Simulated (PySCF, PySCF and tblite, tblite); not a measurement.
**C4H9BO: a path driven as rotation about a bond, and NMR exchange**

Aim: the barrier and rate of rotation about a bond in C4H9BO (`BO/C=C\CC`), and what it does to NMR lines.

Programs: PySCF 2.14.0 with density-fitted response routines of our own, and tblite 0.8.0. All values are computed, except where a source is named. Atoms count from 0 throughout.

### 1 The starting structure

15 atoms, charge 0, multiplicity 1; geometry from: force field or distance geometry start.

Bonds of the start (Å): B0–H6 1.18, B0–H7 1.18, B0–O1 1.50, C2–C3 1.34, C2–H8 1.08, C3–C4 1.49, C3–H9 1.10, C4–C5 1.53, C4–H10 1.11, C4–H11 1.12, C5–H12 1.10, C5–H13 1.11, C5–H14 1.12, O1–C2 1.40.

### 2 GFN2-xTB relaxation, start minimum

What the job is given:

```
{"job": {"xc": "GFN2-xTB", "basis": "xTB", "kind": "relax"}, "charge": 0, "multiplicity": 1}
B      2.829600     0.539900    -0.199300
O      1.390100     0.129300    -0.209700
C      0.834300    -0.553600     0.883600
C     -0.459000    -0.907400     0.853500
C     -1.367900    -0.637800    -0.294700
C     -1.778700     0.833600    -0.353200
H      3.266300     1.115800    -1.135900
H      3.523000     0.316600     0.733400
H      1.429500    -0.794600     1.752500
H     -0.861000    -1.462400     1.712700
H     -2.287600    -1.255000    -0.196900
H     -0.875200    -0.929300    -1.252500
H     -2.483400     0.997300    -1.183300
H     -2.274800     1.124000     0.592700
H     -0.889300     1.491600    -0.503100
```

Run with:

```sh
OMP_NUM_THREADS=1 python ens_run.py task.json out
```

One launch serves the whole session.

Standard output:

```text
step      E/eV     max force
  0    -502.02973    3.676
  1    -502.35152    1.899
  2    -502.42680    2.193
  3    -502.48889    0.761
  4    -502.51156    0.589
  5    -502.54056    0.466
  6    -502.55186    0.432
  7    -502.56559    0.208
  8    -502.56832    0.131
  9    -502.56996    0.124
 10    -502.57102    0.125
 11    -502.57190    0.082
 12    -502.57230    0.050
 13    -502.57267    0.068
 14    -502.57322    0.075
 15    -502.57383    0.083
 16    -502.57431    0.083
 17    -502.57466    0.068
 18    -502.57503    0.049
 19    -502.57548    0.054
 20    -502.57595    0.054
 21    -502.57634    0.048
 22    -502.57665    0.045
 23    -502.57693    0.045
 24    -502.57718    0.037
 25    -502.57739    0.033
 26    -502.57758    0.038
 27    -502.57783    0.042
 28    -502.57814    0.055
 29    -502.57848    0.065
 30    -502.57880    0.054
 31    -502.57908    0.043
 32    -502.57935    0.046
 33    -502.57963    0.041
 34    -502.57988    0.041
 35    -502.58009    0.035
 36    -502.58026    0.030
 37    -502.58038    0.028
 38    -502.58048    0.024
 39    -502.58057    0.028
 40    -502.58066    0.026
 41    -502.58078    0.031
 42    -502.58094    0.031
 43    -502.58113    0.036
 44    -502.58134    0.032
 45    -502.58153    0.036
 46    -502.58172    0.043
 47    -502.58197    0.045
 48    -502.58232    0.047
 49    -502.58275    0.051
 50    -502.58318    0.054
 51    -502.58356    0.053
 52    -502.58399    0.057
 53    -502.58451    0.057
 54    -502.58502    0.054
 55    -502.58539    0.043
 56    -502.58566    0.044
 57    -502.58590    0.067
 58    -502.58625    0.056
 59    -502.58676    0.052
 60    -502.58723    0.055
 61    -502.58755    0.051
 62    -502.58802    0.056
 63    -502.58854    0.056
 64    -502.58905    0.061
 65    -502.58949    0.081
 66    -502.59011    0.070
 67    -502.59082    0.047
 68    -502.59122    0.037
 69    -502.59156    0.032
 70    -502.59171    0.030
 71    -502.59186    0.029
 72    -502.59206    0.033
 73    -502.59233    0.040
 74    -502.59266    0.050
 75    -502.59309    0.062
 76    -502.59382    0.070
 77    -502.59516    0.078
 78    -502.59698    0.082
 79    -502.59820    0.129
 80    -502.59887    0.068
 81    -502.59945    0.078
 82    -502.59986    0.042
 83    -502.60044    0.045
 84    -502.60115    0.047
 85    -502.60160    0.041
 86    -502.60194    0.040
 87    -502.60227    0.046
 88    -502.60275    0.056
 89    -502.60339    0.067
 90    -502.60433    0.075
 91    -502.60540    0.081
 92    -502.60629    0.077
 93    -502.60686    0.105
 94    -502.60779    0.082
 95    -502.60884    0.068
 96    -502.60979    0.055
 97    -502.61016    0.050
 98    -502.61051    0.041
 99    -502.61079    0.056
100    -502.61103    0.029
101    -502.61124    0.034
102    -502.61141    0.033
103    -502.61155    0.028
104    -502.61169    0.032
105    -502.61180    0.022
106    -502.61189    0.022
107    -502.61197    0.028
108    -502.61207    0.033
109    -502.61220    0.036
110    -502.61238    0.037
111    -502.61264    0.041
112    -502.61297    0.050
113    -502.61334    0.049
114    -502.61373    0.047
115    -502.61407    0.032
116    -502.61428    0.029
117    -502.61439    0.024
118    -502.61447    0.021
119    -502.61453    0.015
120    -502.61458    0.013
121    -502.61461    0.016
122    -502.61464    0.012
123    -502.61467    0.011
124    -502.61469    0.013
125    -502.61471    0.013
126    -502.61473    0.012
127    -502.61476    0.014
128    -502.61480    0.017
129    -502.61485    0.019
130    -502.61491    0.020
131    -502.61497    0.018
132    -502.61503    0.016
133    -502.61508    0.013
134    -502.61512    0.013
135    -502.61513    0.010
136    -502.61514    0.006
137    -502.61514    0.006
138    -502.61515    0.004
139    -502.61515    0.002
```

Hardware: 1 thread of Arm Neoverse V1, shared host.

Relaxing gained 0.585 eV and moved the atoms by 0.64 Å on average (rms).

### 3 Relaxed scan, rotation

What the job is given:

```
{"job": {"xc": "GFN2-xTB", "basis": "xTB", "coordinate": [["t", [6, 0, 1, 2], 0.5], ["t", [7, 0, 1, 2], 0.5]], "kind": "drive"}, "charge": 0, "multiplicity": 1}
B      3.032596     0.081038    -0.228894
O      1.713970    -0.070124    -0.226012
C      0.969311    -0.378411     0.870803
C     -0.348967    -0.522136     0.817709
C     -1.175891    -0.354476    -0.416806
C     -2.260579     0.703168    -0.216719
H      3.507148     0.349218    -1.265750
H      3.682247    -0.046463     0.749744
H      1.523364    -0.505029     1.796556
H     -0.878582    -0.764623     1.727101
H     -1.651222    -1.309848    -0.659065
H     -0.528455    -0.073952    -1.247929
H     -2.861792     0.804183    -1.117144
H     -2.916014     0.427810     0.606968
H     -1.811547     1.667635     0.009160
```

Standard output:

```text
point  coordinate     E/eV
  0    -75.600     -502.57812
  1    -61.000     -502.47584
  2    -46.300     -502.32589
  3    -30.100     -502.20034
  4    -14.900     -502.20621
  5      0.100     -502.19302
  6     15.200     -502.20345
  7     30.200     -502.20319
  8     46.400     -502.29479
  9     61.300     -502.47233
 10     75.800     -502.57562
 11     90.100     -502.60948
```

The highest point is number 5, 8.9 kcal/mol above the first.

### 4 Nudged elastic band, leg 1

The job, as its differences from that of step 3:

```diff
@@ -1,2 +1,2 @@
-{"job": {"xc": "GFN2-xTB", "basis": "xTB", "coordinate": [["t", [6, 0, 1, 2], 0.5], ["t", [7, 0, 1, 2], 0.5]], "kind": "drive"}, "charge": 0, "multiplicity": 1}
+{"job": {"xc": "GFN2-xTB", "basis": "xTB", "kind": "neb"}, "charge": 0, "multiplicity": 1}
 B      3.032596     0.081038    -0.228894
```

Standard output:

```text
image   E - E0 / eV
  0       0.0000
  1       0.0294
  2       0.0786
  3       0.1061
  4       0.0900
  5       0.0635
  6       0.0490
```

Hardware: 1 thread of Arm Neoverse V1, shared host.

The highest point is number 3, 2.4 kcal/mol above the first.

### 5 Saddle search, leg 1

What the job is given:

```
{"job": {"xc": "GFN2-xTB", "basis": "xTB", "kind": "saddle"}, "charge": 0, "multiplicity": 1}
B      2.819035     0.047286    -0.460646
O      1.747486     0.481541     0.176758
C      0.947234    -0.138428     1.092321
C     -0.317124    -0.478765     0.885286
C     -1.037110    -0.392842    -0.424649
C     -2.159009     0.646601    -0.420093
H      3.362663     0.855578    -1.115969
H      3.214633    -1.063344    -0.392349
H      1.414249    -0.271854     2.062832
H     -0.879715    -0.870733     1.719788
H     -1.472921    -1.373364    -0.638456
H     -0.324203    -0.153577    -1.215053
H     -2.679635     0.632674    -1.375429
H     -2.879727     0.435627     0.366943
H     -1.755857     1.643600    -0.261285
```

Standard output:

```text
step      E/eV     max force
  0    -502.50906   0.0576
  1    -502.52397   0.0741
  2    -502.52763   0.1283
  3    -502.52897   0.0251
  4    -502.52917   0.0301
  5    -502.52940   0.0697
  6    -502.52955   0.0099
  7    -502.52981   0.0285
  8    -502.52970   0.0036
lowest wavenumbers (cm-1): -80.4 40.8 179.8 189.0 240.2 328.8
```

Point group C1; 1 imaginary mode, 80i cm⁻¹, carried by B0, H7, O1. Steps downhill from it reached both ends.

### 6 Nudged elastic band, leg 2

What the job is given:

```
{"job": {"xc": "GFN2-xTB", "basis": "xTB", "kind": "neb"}, "charge": 0, "multiplicity": 1}
B      2.496899    -0.039588    -0.465431
O      1.979080     0.435841     0.656768
C      0.983772    -0.108316     1.411437
C     -0.239099    -0.406444     0.995048
C     -0.767235    -0.228885    -0.393481
C     -2.085501     0.543816    -0.384653
H      3.305055     0.642903    -0.972396
H      2.197725    -1.092022    -0.908798
H      1.275894    -0.228919     2.448755
H     -0.943783    -0.782030     1.722758
H     -0.934770    -1.213179    -0.841536
H     -0.032400     0.296344    -1.007200
H     -2.464355     0.658839    -1.397426
H     -2.832956     0.018019     0.205668
H     -1.942529     1.532909     0.044626
```

Standard output:

```text
image   E - E0 / eV
  0       0.0000
  1       0.4636
  2      15.4392
  3       0.1914
  4       0.0367
  5      -0.0021
  6      -0.0490
```

Hardware: 1 thread of Arm Neoverse V1, shared host.

The run did not converge, so its numbers are no properties of the molecule.

### 7 Saddle search, leg 2

What the job is given:

```
{"job": {"xc": "GFN2-xTB", "basis": "xTB", "kind": "saddle"}, "charge": 0, "multiplicity": 1}
B      2.847414     0.114419    -0.507180
O      1.849274    -0.066866     0.294691
C      0.905094    -0.225836     1.215983
C     -0.391029    -0.408635     0.977050
C     -1.021365    -0.459404    -0.379630
C     -2.123966     0.590979    -0.523470
H      3.063445     1.189362    -0.962491
H      3.539364    -0.799150    -0.808651
H      1.294987    -0.208305     2.229985
H     -1.055655    -0.523792     1.818098
H     -1.459869    -1.451153    -0.535875
H     -0.252259    -0.305795    -1.139033
H     -2.669367     0.433306    -1.451093
H     -2.822954     0.526764     0.309436
H     -1.703113     1.594106    -0.537820
```

Standard output:

```text
step      E/eV     max force
  0    -502.19302   0.0804
  1    -502.20214   0.0771
  2    -502.20648   0.1420
  3    -502.20501   0.0507
  4    -502.20756   0.0554
  5    -502.20919   0.0606
  6    -502.21044   0.0463
  7    -502.21135   0.1060
  8    -502.21095   0.0261
  9    -502.21143   0.0409
 10    -502.21154   0.0185
 11    -502.21155   0.0000
lowest wavenumbers (cm-1): -297.3 37.5 80.4 161.8 203.1 256.4
```

Point group C1; 1 imaginary mode, 297i cm⁻¹, carried by O1, B0, H7, H6. It was not shown to link both ends.

At the saddle the angle B0–O1–C2 (173°) is nearly straight.

### 8 DFT refinement, start: B3LYP-D3(BJ)/def2-SVP

What the job is given:

```
{"job": {"xc": "B3LYP", "basis": "def2-SVP", "kind": "refine"}, "charge": 0, "multiplicity": 1}
B      3.032596     0.081038    -0.228894
O      1.713970    -0.070124    -0.226012
C      0.969311    -0.378411     0.870803
C     -0.348967    -0.522136     0.817709
C     -1.175891    -0.354476    -0.416806
C     -2.260579     0.703168    -0.216719
H      3.507148     0.349218    -1.265750
H      3.682247    -0.046463     0.749744
H      1.523364    -0.505029     1.796556
H     -0.878582    -0.764623     1.727101
H     -1.651222    -1.309848    -0.659065
H     -0.528455    -0.073952    -1.247929
H     -2.861792     0.804183    -1.117144
H     -2.916014     0.427810     0.606968
H     -1.811547     1.667635     0.009160
```

Standard output:

```text
step      E/eV     max force
  0     -7013.91964   0.9020
  1     -7013.99968   0.1336
  2     -7013.99995   0.0732
  3     -7014.00029   0.0365
  4     -7014.00038   0.0079
```

It took 45 s on 1 thread of Arm Neoverse V1, shared host; peak memory 0.59 GiB.

Relaxing gained 0.081 eV and moved the atoms by 0.06 Å on average (rms).

**DFT refinement, saddle of leg 1: B3LYP-D3(BJ)/def2-SVP**

What the job is given:

```
{"job": {"xc": "B3LYP", "basis": "def2-SVP", "kind": "refine"}, "charge": 0, "multiplicity": 1}
B      2.784202    -0.034768    -0.462963
O      1.772378     0.528790     0.174325
C      0.955400    -0.054458     1.104787
C     -0.289715    -0.434257     0.862006
C     -0.973589    -0.328207    -0.464919
C     -2.187553     0.597612    -0.385583
H      3.358705     0.664798    -1.208500
H      3.089642    -1.163791    -0.299880
H      1.402926    -0.147935     2.088176
H     -0.874186    -0.837054     1.675633
H     -1.303843    -1.323426    -0.777405
H     -0.270098     0.048799    -1.208927
H     -2.685504     0.653165    -1.350708
H     -2.899837     0.231113     0.350698
H     -1.878927     1.599620    -0.096739
```

Standard output:

```text
step      E/eV     max force
  0     -7013.78886   1.1339
  1     -7013.85553   0.4401
  2     -7013.87526   0.0558
  3     -7013.87532   0.0650
  4     -7013.87516   0.0192
  5     -7013.87379   0.0685
  6     -7013.87482   0.0166
  7     -7013.87432   0.0384
  8     -7013.87464   0.0164
  9     -7013.87446   0.0093
```

Wall time 91 s (1 thread of Arm Neoverse V1, shared host); peak memory 0.59 GiB.

Gain 0.086 eV; displacement 0.11 Å root mean square.

DFT refinement, minimum 1: B3LYP-D3(BJ)/def2-SVP:

What the job is given:

```
{"job": {"xc": "B3LYP", "basis": "def2-SVP", "kind": "refine"}, "charge": 0, "multiplicity": 1}
B      2.496899    -0.039588    -0.465431
O      1.979080     0.435841     0.656768
C      0.983772    -0.108316     1.411437
C     -0.239099    -0.406444     0.995048
C     -0.767235    -0.228885    -0.393481
C     -2.085501     0.543816    -0.384653
H      3.305055     0.642903    -0.972396
H      2.197725    -1.092022    -0.908798
H      1.275894    -0.228919     2.448755
H     -0.943783    -0.782030     1.722758
H     -0.934770    -1.213179    -0.841536
H     -0.032400     0.296344    -1.007200
H     -2.464355     0.658839    -1.397426
H     -2.832956     0.018019     0.205668
H     -1.942529     1.532909     0.044626
```

Standard output:

```text
step      E/eV     max force
  0     -7013.80848   0.9804
  1     -7013.89248   0.1306
  2     -7013.89413   0.0286
  3     -7013.89419   0.0275
  4     -7013.89424   0.0066
```

Wall time 46 s (1 thread of Arm Neoverse V1, shared host); peak memory 0.56 GiB.

Gain 0.086 eV; displacement 0.06 Å root mean square.

### 9 DFT refinement, saddle of leg 2: B3LYP-D3(BJ)/def2-SVP

What the job is given:

```
{"job": {"xc": "B3LYP", "basis": "def2-SVP", "kind": "refine"}, "charge": 0, "multiplicity": 1}
B      2.667880     0.155787    -0.577970
O      1.849430    -0.018872     0.408018
C      0.894337    -0.213353     1.309222
C     -0.386273    -0.451302     1.035832
C     -0.970567    -0.516303    -0.341842
C     -1.989416     0.601811    -0.566556
H      2.877985     1.250448    -0.984544
H      3.231274    -0.775416    -1.050477
H      1.257364    -0.167669     2.332085
H     -1.066437    -0.584669     1.861700
H     -1.467720    -1.481474    -0.478588
H     -0.171988    -0.438492    -1.082656
H     -2.417245     0.532124    -1.564072
H     -2.795396     0.533398     0.160948
H     -1.513225     1.573983    -0.461099
```

Standard output:

```text
step      E/eV     max force
  0     -7013.37854   1.5068
  1     -7013.47850   0.2312
  2     -7013.48194   0.2451
  3     -7013.48655   0.2793
  4     -7013.48976   0.3683
  5     -7013.49058   0.2390
  6     -7013.48894   0.6203
  7     -7013.49370   0.3148
  8     -7013.49340   0.2370
  9     -7013.49609   0.3178
 10     -7013.49673   0.2920
 11     -7013.49783   0.3071
 12     -7013.49855   0.3197
 13     -7013.50013   0.3254
 14     -7013.49938   0.2782
 15     -7013.50098   0.2140
 16     -7013.50193   0.0879
 17     -7013.50263   0.0653
 18     -7013.50211   0.1519
 19     -7013.50306   0.0391
 20     -7013.50311   0.0390
 21     -7013.50313   0.0261
 22     -7013.50304   0.0949
 23     -7013.50291   0.0440
 24     -7013.50319   0.0220
```

Run time: 3.9 min. Hardware: 1 thread of Arm Neoverse V1, shared host; peak memory 0.56 GiB.

Why it failed: The run ended before it met its thresholds. Numbers from the part that failed are no properties of the molecule.

### 10 Shieldings, start: PBE0/pcSseg-1

What the job is given:

```
{"job": {"kind": "nmr", "xc": "PBE0", "basis": "pcSseg-1", "pop": false}, "charge": 0, "multiplicity": 1}
B      3.032596     0.081038    -0.228894
O      1.713970    -0.070124    -0.226012
C      0.969311    -0.378411     0.870803
C     -0.348967    -0.522136     0.817709
C     -1.175891    -0.354476    -0.416806
C     -2.260579     0.703168    -0.216719
H      3.507148     0.349218    -1.265750
H      3.682247    -0.046463     0.749744
H      1.523364    -0.505029     1.796556
H     -0.878582    -0.764623     1.727101
H     -1.651222    -1.309848    -0.659065
H     -0.528455    -0.073952    -1.247929
H     -2.861792     0.804183    -1.117144
H     -2.916014     0.427810     0.606968
H     -1.811547     1.667635     0.009160
```

Standard output:

```text
coarse grid: 12096 points
cycle   1  E = -257.4640720507  dE =  6.317e-01  |g| = 5.566e-01  |ddm| = 3.253e+00
cycle   2  E = -257.4007256743  dE =  6.335e-02  |g| = 8.078e-01  |ddm| = 9.904e-01
cycle   3  E = -257.5274303365  dE = -1.267e-01  |g| = 8.627e-02  |ddm| = 6.335e-01
cycle   4  E = -257.5287116817  dE = -1.281e-03  |g| = 3.137e-02  |ddm| = 6.902e-02
cycle   5  E = -257.5289067898  dE = -1.951e-04  |g| = 1.244e-02  |ddm| = 3.196e-02
cycle   6  E = -257.5289424317  dE = -3.564e-05  |g| = 4.150e-03  |ddm| = 1.347e-02
cycle   7  E = -257.5289465505  dE = -4.119e-06  |g| = 5.890e-04  |ddm| = 3.343e-03
final grid: 115600 points
cycle   8  E = -257.5753533697  dE = -3.610e-05  |g| = 1.006e-02  |ddm| = 2.516e-02
cycle   9  E = -257.5753366248  dE =  1.674e-05  |g| = 1.409e-02  |ddm| = 1.438e-02
cycle  10  E = -257.5753736898  dE = -3.707e-05  |g| = 1.871e-03  |ddm| = 9.307e-03
cycle  11  E = -257.5753744833  dE = -7.935e-07  |g| = 2.718e-04  |ddm| = 1.703e-03
cycle  12  E = -257.5753744985  dE = -1.517e-08  |g| = 1.083e-04  |ddm| = 2.594e-04
cycle  13  E = -257.5753745008  dE = -2.359e-09  |g| = 3.996e-05  |ddm| = 1.034e-04
cycle  14  E = -257.5753745013  dE = -4.354e-10  |g| = 6.156e-06  |ddm| = 3.911e-05
converged SCF energy = -257.5753745013

GIAO shielding tensors (ppm)
atom      isotropic    diamagn.    paramagn.     s11        s22        s33       span
  0 B       55.150     193.663    -138.513     14.452     49.340    101.658     87.206
  1 O       67.852     398.936    -331.085   -129.653    -21.442    354.651    484.304
  2 C       35.392     250.454    -215.062    -58.327     76.891     87.614    145.941
  3 C       59.150     257.406    -198.256    -51.350     81.965    146.837    198.187
  4 C      163.953     246.492     -82.540    147.826    168.098    175.934     28.108
  5 C      170.105     246.555     -76.450    159.678    164.482    186.155     26.478
  6 H       26.670      30.568      -3.897     25.891     26.516     27.605      1.714
  7 H       26.334      29.858      -3.524     25.256     26.460     27.287      2.031
  8 H       24.845      30.647      -5.802     22.812     23.793     27.929      5.117
  9 H       26.525      32.178      -5.653     24.592     25.494     29.491      4.899
 10 H       29.798      29.932      -0.134     25.114     28.075     36.205     11.091
 11 H       28.531      31.535      -3.005     23.705     28.419     33.468      9.764
 12 H       30.411      28.278       2.133     26.062     27.734     37.438     11.376
 13 H       30.679      29.013       1.666     26.762     28.768     36.506      9.744
 14 H       30.772      29.944       0.828     26.785     29.174     36.358      9.574
```

It took 12 s on 1 thread of Arm Neoverse V1, shared host; peak memory 0.73 GiB.

In short: HOMO -7.11 eV, LUMO -0.61 eV; dipole 1.26 D.

[end of part 1 of 2]
